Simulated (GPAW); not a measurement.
# WAu (I-4m2) in GPAW: relaxation of the atoms with PBE

Aim: the relaxation of the atoms of WAu with PBE.

Program: GPAW 26.7.0. These are calculated values, not measurements. Logs are shortened: lines on timing, memory, paths and dates and some standing lists are left out, and cuts for length are marked. The log counts tension as positive stress, the text compression.

## (1) The cell of the first run

The structure is tetragonal, space group I-4m2 (No. 119). The conventional cell has a = 3.964 Å, b = 3.964 Å, c = 5.496 Å, α = 90.00°, β = 90.00°, γ = 90.00°. W (site symmetry -4m2) has 4 Au at 2.41 Å as nearest neighbours. Au (site symmetry -4m2) is surrounded by 4 W at 2.41 Å.

The cell was built by a generator and needn't be a form met in nature.

## (2) Relaxation of the atoms, PBE (strain = 0.02)

The input, run.py:

```python
from ase.io import read, write
from ase.optimize import BFGS
from gpaw import GPAW, PW

atoms = read('WAu.xyz')

calc = GPAW(mode=PW(600),
            xc='PBE',
            kpts={'size': (8, 8, 8), 'gamma': True},
            occupations={'name': 'fermi-dirac', 'width': 0.05},
            nbands=25,
            convergence={'density': 1e-05, 'forces': 0.0001},
            maxiter=150,
            txt='gpaw.txt')
atoms.calc = calc
opt = BFGS(atoms, trajectory='relax.traj', logfile='-')
done = opt.run(fmax=0.02, steps=60)
calc.write('gs.gpw')
write('result.traj', atoms)
print('Converged:', done)
print('Cell:', atoms.cell.cellpar().round(4))
print('Volume:', round(atoms.get_volume(), 4))
print(atoms.get_scaled_positions().round(5))
```

The input, WAu.xyz:

```xyz
2
Lattice="0.0000000000 2.8029388452 2.7479792600 2.8029388452 0.0000000000 2.7479792600 2.8029388452 2.8029388452 0.0000000000" Properties=species:S:1:pos:R:3 pbc="T T T"
W      0.0000000000      0.0000000000      0.0000000000
Au     4.2044082678      4.2044082678      4.1219688900
```

Potentials or basis: GPAW PAW data sets (gpaw-data 1.2.1), pw.

Run with:

```console
> OMP_NUM_THREADS=1 python run.py
```

gpaw.txt:

```text
__  _  _
 | _ |_)|_||  |
 |__||  | ||/\| - 26.7.0

Input parameters:
  mode=PW(ecut=600.0),
  convergence={'density': 1e-05, 'forces': 0.0001},
  kpts=MonkhorstPack(size=(8, 8, 8), gamma=True),
  maxiter=150,
  nbands=25,
  occupations=Occupations(name='fermi-dirac', width=0.05),
  xc=XC(name='PBE')

Diagonalizing LCAO Hamiltonian
Converting LCAO to pw mode

                    Au

       W

Atoms  # Å, Bohr magnetons
|   | symbol |        x |        y |        z |    initial magnetic moments |
|---|--------|----------|----------|----------|-----------------------------|
| 0 |      W | 0.000000 | 0.000000 | 0.000000 | ( 0.0000,  0.0000,  0.0000) |
| 1 |     Au | 4.204408 | 4.204408 | 4.121969 | ( 0.0000,  0.0000,  0.0000) |

Unit cell  # Å
| periodic |        x |        y |        z |  lengths |    angles |
|----------|----------|----------|----------|----------|-----------|
|      yes | 0.000000 | 2.802939 | 2.747979 | 3.925284 | 59.673577 |
|      yes | 2.802939 | 0.000000 | 2.747979 | 3.925284 | 59.673577 |
|      yes | 2.802939 | 2.802939 | 0.000000 | 3.963954 | 60.652847 |

Number of symmetries: 8
Symmetry operations  # r_c * U_cc + t_c -> r_c
|   | kind |            matrix            |
|---|------|------------------------------|
| 0 |  E   |  1, 0, 0,  0, 1, 0,  0, 0, 1 |
| 1 |  σ   |  1, 0,-1,  0, 1,-1,  0, 0,-1 |
| 2 |  σ   |  0, 1, 0,  1, 0, 0,  0, 0, 1 |
| 3 |  C2  |  0, 1,-1,  1, 0,-1,  0, 0,-1 |
| 4 |  C2  |  0,-1, 1,  0,-1, 0,  1,-1, 0 |
| 5 |  S4  |  0,-1, 0,  0,-1, 1,  1,-1, 0 |
| 6 |  S4  | -1, 0, 1, -1, 0, 0, -1, 1, 0 |
| 7 |  C2  | -1, 0, 0, -1, 0, 1, -1, 1, 0 |

BZ-sampling:
  Number of BZ points: 512
  Number of IBZ points: 59

  Monkhorst-Pack size: [8, 8, 8]
  Monkhorst-Pack shift: [0.0625, 0.0625, 0.0625]

K-points  # in reciprocal-cell coordinates
|     |                                coordinates |     weight |
|-----|--------------------------------------------|------------|
|   0 | (  0.00000000,   0.00000000,   0.00000000) | 0.00195312 |
|   1 | (  0.12500000,   0.00000000,   0.12500000) | 0.00781250 |
|   2 | (  0.12500000,   0.12500000,   0.00000000) | 0.00390625 |
|   3 | (  0.12500000,   0.12500000,   0.12500000) | 0.01562500 |
|   4 | (  0.12500000,   0.12500000,   0.25000000) | 0.00781250 |
|   5 | (  0.25000000,  -0.25000000,   0.50000000) | 0.00390625 |
|   6 | (  0.25000000,   0.00000000,   0.25000000) | 0.00781250 |
|   7 | (  0.25000000,   0.12500000,   0.12500000) | 0.01562500 |
|   8 | (  0.25000000,   0.12500000,   0.25000000) | 0.03125000 |
|   9 | (  0.25000000,   0.12500000,   0.37500000) | 0.01562500 |
| ... |                                            |            |
|  58 | (  0.50000000,   0.50000000,   0.50000000) | 0.00781250 |

Plane wave coefficients: 1456
Cutoff: 600.0 eV

Spin-components: 1 (collinear spins)
Bands:           25
Projectors:      12
Spin-degeneracy: 2
Datatype:        complex128

Parallelization:
  kpt:    1
  domain: 1
  band:   1

Density:
  Valence electrons: 25.0
  Components: 1
  Grid points: [24 24 24]
  Charge: 0.0  # |e|

Potential:
  Grid points: [24 24 24]

species:
  W:
    name:    Tungsten
    Z:       74.0
    valence: 14
    core:    60
    charge:  0.0  # [|e|]
    compensation charges:
      type: gauss
      rc: 0.40  # [Å]
      lmax: 2
    cutoffs:
      filter: 2.36  # [Å]
      core: 3.02  # [Å]
    projectors
    | kind |    occ | energy [eV] | rcut [Å] |
    |------|--------|-------------|----------|
    |   5s |  2.000 |     -78.830 |    1.344 |
    |   6s |  2.000 |      -5.697 |    1.344 |
    |   5p |  6.000 |     -43.233 |    1.355 |
    |   6p |  0.000 |      -1.367 |    1.355 |
    |   5d |  4.000 |      -4.494 |    1.228 |
    |    d |        |      22.717 |    1.228 |

    Using partial waves for W as LCAO basis

  Au:
    name:    Gold
    Z:       79.0
    valence: 11
    core:    68
    charge:  0.0  # [|e|]
    compensation charges:
      type: gauss
      rc: 0.42  # [Å]
      lmax: 2
    cutoffs:
      filter: 2.33  # [Å]
      core: 2.81  # [Å]
    projectors
    | kind |    occ | energy [eV] | rcut [Å] |
    |------|--------|-------------|----------|
    |   6s |  1.000 |      -5.728 |    1.323 |
    |   6p |  0.000 |      -0.775 |    1.323 |
    |   5d | 10.000 |      -6.891 |    1.323 |
    |    s |        |      21.484 |    1.323 |
    |    p |        |      26.436 |    1.323 |
    |    d |        |      20.321 |    1.323 |

    Using partial waves for Au as LCAO basis

Reference energy: -955369.942764  # eV

eigensolver:
  PPCG
  Converge bands: occupied
  niter=2

density mixing:
  MSR1-Mixer
  Pratt-step length: 0.05
  Maximum mixing coefficient: 0.75
  Old densities: 10
  SVD Regularization: 0.005
  Good broyden scale: 1.0
  Trust region scale: 1.0
  Backstep threshold: 4.0
  History deletion threshold: 6.0
  Fourier metric: weight=20.0, sigma=0.015

occupation numbers:
  Fermi-Dirac:
    width: 0.0500  # eV

poisson solver:
  ecut: 4800.0  # eV

xc functional:
  name: PBE with 2 nearest neighbor stencil

convergence criteria:
- Maximum integral of absolute [dens]ity change: 1e-05 electrons / valence electron
- Maximum change in the atomic [forces] across last 2 cycles: 0.0001 eV/Ang OR
Maximum error relative to the maximum force is below inf
- Maximum [total energy] change in last 3 cyles: 0.0005 eV / valence electron
- Maximum integral of absolute [eigenst]ate change: 4e-08 eV^2 / valence electron
maximum number of iterations: 150

SCF iterations
|iter     | |      energy | eigst |  dens |force |
|---------|-|-------------|-------|-------|------|
|iter:   1| |  -12.380031 | -0.08 |       |      |
|iter:   2| |  -11.681145 | -2.25 | -0.96 |      |
|iter:   3| |  -10.527872 | -1.69 | -1.05 |      |
|iter:   4| |  -10.428296 | -2.65 | -1.48 |      |
|iter:   5| |  -10.411900 | -3.40 | -1.87 |      |
|iter:   6| |  -10.410896 | -4.07 | -2.41 |      |
|iter:   7| |  -10.410945c| -5.25 | -3.10 |      |
|iter:   8| |  -10.410955c| -6.07 | -3.64 |      |
|iter:   9| |  -10.410955c| -8.36c| -4.48 |      |
|iter:  10| |  -10.410955c| -7.67c| -4.74 |      |
|iter:  11| |  -10.410955c| -8.46c| -5.56c|      |
|iter:  12| |  -10.410955c| -9.15c| -6.08c|-16.80c|

Converged in 12 steps
Energy contributions relative to reference atoms: (reference = -955369.942764)

Energy contributions:
  Kinetic:           7.667138
  Coulomb:          -9.098239
  Zero:              0.286355
  External:          0.000000
  Xc:               -9.257735
  Entropy:          -0.016949
  Spinorbit:         0.000000
  ----------------------------
  Free energy:     -10.419429
  Extrapolated:    -10.410955

dipole moment: (-16.204717, -16.204717, -15.886978)  # |e|*Ang

Fermi level: 8.502
Eigenvalues  # (at kpt = [0.000, 0.000, 0.000])
| band index |      eig [eV] | occ [0-2] |
|------------|---------------|-----------|
|          0 |       -65.422 |     2.000 |
|        ... |               |           |
|          5 |         1.988 |     2.000 |
|          6 |         2.089 |     2.000 |
|          7 |         2.320 |     2.000 |
|          8 |         2.348 |     2.000 |
|          9 |         2.348 |     2.000 |
|         10 |         7.631 |     2.000 |
|         11 |         7.631 |     2.000 |
|         12 |         7.742 |     2.000 |
|         13 |        10.423 |     0.000 |
|         14 |        10.440 |     0.000 |
|         15 |        17.580 |     0.000 |
|         16 |        20.218 |     0.000 |
|         17 |        20.218 |     0.000 |
|         18 |        20.290 |     0.000 |
|         19 |        20.472 |     0.000 |
|         20 |        22.110 |     0.000 |
|        ... |               |           |
|         24 |        23.403 |     0.000 |

No gap
No difference between direct/indirect transitions

Forces  # eV/Ang
|       x |        y |        z |
|---------|----------|----------|
| 0.00000 |  0.00000 | -0.00000 |  # W    0
| 0.00000 | -0.00000 |  0.00000 |  # Au   1

# Writing to gs.gpw (mode='')
```

Wall time 78 s (1 thread of Intel Xeon Platinum 8259CL at 2.50GHz (Skylake/Cascade Lake), shared host); peak memory 0.2 GiB.

Results:

```
Free energy            : -10.4194 eV
Band gap on the k mesh : none (metal or under the smearing width)
```

Final structure:
```
W Au
1.0
     0.00000    2.80294    2.74798
     2.80294    0.00000    2.74798
     2.80294    2.80294    0.00000
W Au
1 1
Direct
  0.00000 0.00000 0.00000
  0.75000 0.75000 0.75000
```

Caveat: the density grid can change from cell to cell, which puts small steps into energies and stress; the relaxation stopped at its first step, so nothing moved; the real-space grid changes only in steps as the cell moves.
